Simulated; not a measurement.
# The pair F···CH₂O₂, charge −1: a pair, distance and slip, part 2 of 2

A grid of calculations on the pair F···CH₂O₂, charge −1, to see where the energy is lowest and how it rises around there.

RHF-MP2, frozen core/def2-TZVPD. Earlier steps stand in the parts before.

## (7) Point (1.252 Å, −1.76 Å)

input.yaml

```yaml
crystal:
  periodic: [false, false, false]
  atoms:
    - { symbol: F, position_ang: [-1.068981, -0.404591, -2.788391] }
    - { symbol: O, position_ang: [0.717286, 0.127927, 1.01107] }
    - { symbol: C, position_ang: [-0.288468, 0.028239, 0.071129] }
    - { symbol: O, position_ang: [-1.443747, 0.155769, 0.441817] }
    - { symbol: H, position_ang: [0.237958, 0.294119, 1.843664] }
    - { symbol: H, position_ang: [0.120587, -0.173837, -1.000436] }
total_charge: -1
basis:
  gaussian: { orbitals: def2-TZVPD }
hamiltonian:
  xc: hf
output:
  forces: true
correlation:
  method: mp2
```

Command:

```sh
> dft run input.yaml --threads 1 --pin off --max-ram 2560MiB --backend cpu --events-out ev --progress --plain --runs-dir out
```

The log of the run:

```text
Warning: RAYON_NUM_THREADS=1 ignored (pool sized by the plan → 1); use --threads N
Engine: dft, aarch64-unknown-linux-gnu
Functional definition: HF
  exchange = exact_x
  correlation = 0
1149 factors; integrals over basis functions are off by at most 1.1e-3 eV
mean field evaluation 1: about -7841.7136 eV, gradient 3.9e1 eV
mean field evaluation 2: about -7841.7922 eV, gradient 4.0e1 eV
mean field evaluation 4: about -7845.3364 eV, gradient 4.0e0 eV
mean field evaluation 8: about -7845.3944 eV, gradient 5.5e-1 eV
mean field evaluation 16: about -7845.3963 eV, gradient 1.7e-6 eV
mean field -7845.39628412 eV, -288.3129956407 hartree, gradient 1.7e-6 eV, S^2 0.000000; 0 other end points of the search recorded, 0 dependent functions left out
4 core orbitals not correlated: weight in the atoms' cores, before any rotation towards them, 1.000 or more for the frozen orbitals, at most 0.000 for the correlated occupied ones
reference -7845.39628412 eV, -288.3129956407 hartree; 13, 13 occupied and 158, 158 virtual orbitals, 1149 factors
second order -24.97929607 eV of doubles, -0.00000000 eV of singles
the calculation of the forces begins
Total energy: -7870.37558019 eV, -289.2309678398 hartree
Atom 0 at    -1.068981    -0.404591    -2.788391 Å, force     0.401281     0.006847     0.177717 eV/Å
Atom 1 at     0.717286     0.127927     1.011070 Å, force     0.212175    -0.058175    -0.276330 eV/Å
Atom 2 at    -0.288468     0.028239     0.071129 Å, force    -0.369137    -0.061006    -0.491301 eV/Å
Atom 3 at    -1.443747     0.155769     0.441817 Å, force     1.008633    -0.164046    -0.639451 eV/Å
Atom 4 at     0.237958     0.294119     1.843664 Å, force     0.015532    -0.018440    -0.105207 eV/Å
Atom 5 at     0.120587    -0.173837    -1.000436 Å, force    -1.268484     0.294819     1.334574 eV/Å
Dipole moment:     0.702470     0.300717     2.041266 e Å
```

It took 8.8 s on 1 thread of Arm Neoverse V2, shared host; peak memory 0.48 GiB.

On the map this point reads −51 kJ/mol.

## (8) Grid point (1.783 Å, −0.88 Å)

input.yaml: that of step 7 with these lines changed.

```diff
@@ -3,3 +3,3 @@
   atoms:
-    - { symbol: F, position_ang: [-1.068981, -0.404591, -2.788391] }
+    - { symbol: F, position_ang: [-0.058427, -0.489905, -2.955312] }
     - { symbol: O, position_ang: [0.717286, 0.127927, 1.01107] }
```

Command:

```sh
> dft run input.yaml --threads 1 --pin off --max-ram 2560MiB --backend cpu --events-out ev --progress --plain --runs-dir out
```

The log of the run:

```text
Warning: RAYON_NUM_THREADS=1 ignored (pool sized by the plan → 1); use --threads N
[... 4 set-up lines as earlier in the session ...]
1148 factors; integrals over basis functions are off by at most 8.8e-4 eV
mean field evaluation 1: about -7842.1112 eV, gradient 3.9e1 eV
mean field evaluation 2: about -7842.1896 eV, gradient 3.9e1 eV
mean field evaluation 4: about -7845.6306 eV, gradient 4.0e0 eV
mean field evaluation 8: about -7845.6866 eV, gradient 5.3e-1 eV
mean field evaluation 16: about -7845.6882 eV, gradient 1.6e-6 eV
mean field -7845.68820857 eV, -288.3237236663 hartree, gradient 1.6e-6 eV, S^2 0.000000; 0 other end points of the search recorded, 0 dependent functions left out
4 core orbitals not correlated: weight in the atoms' cores, before any rotation towards them, 1.000 or more for the frozen orbitals, at most 0.000 for the correlated occupied ones
reference -7845.68820857 eV, -288.3237236663 hartree; 13, 13 occupied and 158, 158 virtual orbitals, 1148 factors
second order -24.95219070 eV of doubles, -0.00000000 eV of singles
the calculation of the forces begins
Total energy: -7870.64039927 eV, -289.2406997614 hartree
Atom 0 at    -0.058427    -0.489905    -2.955312 Å, force     0.175825     0.075077     0.509749 eV/Å
Atom 1 at     0.717286     0.127927     1.011070 Å, force     0.020814    -0.051998    -0.304519 eV/Å
Atom 2 at    -0.288468     0.028239     0.071129 Å, force     0.096139    -0.079461    -0.443385 eV/Å
Atom 3 at    -1.443747     0.155769     0.441817 Å, force     0.594884    -0.121687    -0.526572 eV/Å
Atom 4 at     0.237958     0.294119     1.843664 Å, force     0.022528    -0.013981    -0.076087 eV/Å
Atom 5 at     0.120587    -0.173837    -1.000436 Å, force    -0.910190     0.192049     0.840814 eV/Å
Dipole moment:     0.098190     0.342094     2.083323 e Å
```

Run time: 7.8 s. Hardware: 1 thread of Arm Neoverse V2, shared host; peak memory 0.49 GiB.

Energy on the map's scale: −76 kJ/mol.

## (9) Energy over the grid

121 points were computed. Energies in kJ/mol, from the ion and the molecule far apart, frozen as in the relaxed pair, each in its own basis (no counterpoise correction):

```tsv
sideways slip of F1 (Å) ↓, separation of H6 and F1 along their line in the relaxed pair (Å) →	1.252	1.308	1.399	1.512	1.640	1.783	1.937	2.102	2.277	2.460	2.652
2.20	−37	−37	−37	−36	−35	−34	−33	−31	−29	−27	−25
1.76	−53	−53	−53	−52	−50	−47	−44	−41	−38	−34	−31
1.32	−71	−71	−71	−69	−66	−62	−58	−53	−48	−43	−38
0.88	−84	−86	−87	−86	−83	−78	−71	−64	−57	−51	−44
0.44	−88	−94	−98	−99	−95	−89	−81	−73	−64	−56	−49
0.00	−87	−95	−101	−103	−100	−94	−85	−76	−67	−58	−50
−0.44	−89	−94	−98	−98	−95	−89	−81	−72	−64	−56	−48
−0.88	−84	−86	−87	−85	−82	−76	−70	−63	−56	−50	−43
−1.32	−70	−70	−69	−67	−64	−61	−56	−51	−46	−41	−37
−1.76	−51	−51	−50	−49	−47	−45	−42	−39	−36	−32	−29
−2.20	−34	−34	−33	−33	−32	−31	−30	−28	−26	−24	−22
```

The largest force on an atom (eV/Å) at each point:

| sideways slip of F1 (Å) ↓, separation of H6 and F1 along their line in the relaxed pair (Å) → | 1.252 | 1.308 | 1.399 | 1.512 | 1.640 | 1.783 | 1.937 | 2.102 | 2.277 | 2.460 | 2.652 |
| --- | --- | --- | --- | --- | --- | --- | --- | --- | --- | --- | --- |
| 2.20 | 2.03 | 2.02 | 2.01 | 2.00 | 1.99 | 1.98 | 1.98 | 1.98 | 1.98 | 1.98 | 1.99 |
| 1.76 | 1.92 | 1.90 | 1.89 | 1.87 | 1.86 | 1.86 | 1.86 | 1.87 | 1.89 | 1.91 | 1.93 |
| 1.32 | 1.66 | 1.65 | 1.63 | 1.62 | 1.62 | 1.64 | 1.67 | 1.71 | 1.75 | 1.80 | 1.84 |
| 0.88 | 1.17 | 1.17 | 1.17 | 1.19 | 1.23 | 1.30 | 1.38 | 1.48 | 1.57 | 1.66 | 1.74 |
| 0.44 | 1.19 | 0.77 | 0.59 | 0.61 | 0.71 | 0.87 | 1.06 | 1.24 | 1.40 | 1.53 | 1.65 |
| 0.00 | 1.69 | 1.11 | 0.43 | 0.07 | 0.38 | 0.61 | 0.88 | 1.12 | 1.31 | 1.47 | 1.60 |
| −0.44 | 1.14 | 0.73 | 0.59 | 0.59 | 0.68 | 0.84 | 1.03 | 1.22 | 1.38 | 1.52 | 1.63 |
| −0.88 | 1.14 | 1.13 | 1.13 | 1.14 | 1.18 | 1.25 | 1.35 | 1.45 | 1.55 | 1.64 | 1.72 |
| −1.32 | 1.60 | 1.59 | 1.57 | 1.57 | 1.57 | 1.60 | 1.63 | 1.67 | 1.72 | 1.77 | 1.82 |
| −1.76 | 1.86 | 1.85 | 1.84 | 1.82 | 1.82 | 1.82 | 1.83 | 1.84 | 1.86 | 1.88 | 1.91 |
| −2.20 | 1.99 | 1.98 | 1.97 | 1.96 | 1.95 | 1.95 | 1.94 | 1.95 | 1.95 | 1.96 | 1.97 |

## (10) Summary of results

What follows sums up all 2 parts.

```
                       quantity                                                                             value
                   lowest point                                                    (1.512 Å, 0.00 Å), −103 kJ/mol
         highest computed point                                    (2.652 Å, −2.20 Å), 81 kJ/mol above the lowest
largest force on an atom (eV/Å)  0.07 at (1.512 Å, 0.00 Å) to 2.03 at (1.252 Å, 2.20 Å); 0.07 at the lowest point
        time for the whole task                                                   21 min on 1 thread, shared host
```

In words: The lowest computed point is at (1.512 Å, 0.00 Å), −103 kJ/mol from the ion and the molecule far apart, frozen as in the relaxed pair, each in its own basis (no counterpoise correction). The grid shows no well of another kind. The highest computed point, (2.652 Å, −2.20 Å), lies 81 kJ/mol above the lowest. Round the minimum the two coordinates are nearly uncoupled. No counterpoise correction was made, so wells between separate parts tend to come out somewhat too deep.
